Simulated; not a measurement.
Runs of the program on Ta3AsAu2O13. The typed cell holds 19 atoms: a = 5.887 Å, b = 6.310 Å, c = 7.976 Å, α = 73.43°, β = 76.58°, γ = 69.60°. The cell was built by a generator and needn't be a form met in nature.

| task | level | cell | k mesh | points for each segment of the path | target pressure (GPa) | gap on the mesh (eV) | pressure (GPa) | relaxed volume (Å³/atom) | largest force (eV/Å) |
| --- | --- | --- | --- | --- | --- | --- | --- | --- | --- |
| band structure | PBE | as given | 5 × 5 × 4 | 10 | - | 1.60 | 0.0 | - | 0.01 |
| relaxation of cell and atoms | PBE | relaxed to 20 GPa | 4 × 4 × 3 | - | 20 | 1.26 | 20.0 | - | 0.01 |
| relaxation of cell and atoms | PBE | relaxed | 4 × 4 × 3 | - | - | 1.60 | 0.0 | 13.85 | 0.01 |
| relaxation of cell and atoms | PBE | relaxed to 10 GPa | 4 × 4 × 3 | - | 10 | 1.54 | 10.0 | - | - |
| band structure | RPBE | as given | 5 × 5 × 4 | 10 | - | (b) | (c) | - | 0.22 |
| relaxation of cell and atoms | RPBE | relaxed | 4 × 4 × 3 | - | - | (a) | 0.0 | 14.53 | 0.01 |

Alike in all rows: potentials or basis built-in PAW; no spin polarisation; cutoff (eV) 420; smearing fermi-dirac 0.05 eV.

Q: Fill in the values left out.

A: (a) 1.44; (b) 1.63; (c) 3.6.

Caveats: spin-orbit coupling is left out, which moves the levels of the heavy elements; odd divisions of the mesh miss points on the zone boundary, where band edges often lie, so the gap on the mesh can be too wide (some runs); the plane-wave basis is chosen anew once the cell has moved, so the energies of steps on either side of that aren't comparable (some runs); the PAW data sets come from PBE, with cores solved anew for the run's functional, which leaves a small shift of forces and pressure (some runs); the volume moved by over 15 % (some runs).

A k mesh can miss the band edges, and the runs leave out spin-orbit coupling on As, Au, Ta.

Wall time of the runs with 19 atoms in the input: PBE band structure, 76 s; RPBE band structure, 86 s; RPBE cell relaxation, 4.5 min; PBE cell relaxation (3 runs), 33 s to 7 min each. They ran on 8 threads of Arm Neoverse V1. Launch command: `dft run input.yaml --threads 8 --pin off --max-ram 20480MiB --backend cpu --events-out ev --progress --plain --runs-dir out`. This isn't a like-for-like benchmark. The hosts were shared, so the times are rough. The program was a development build.
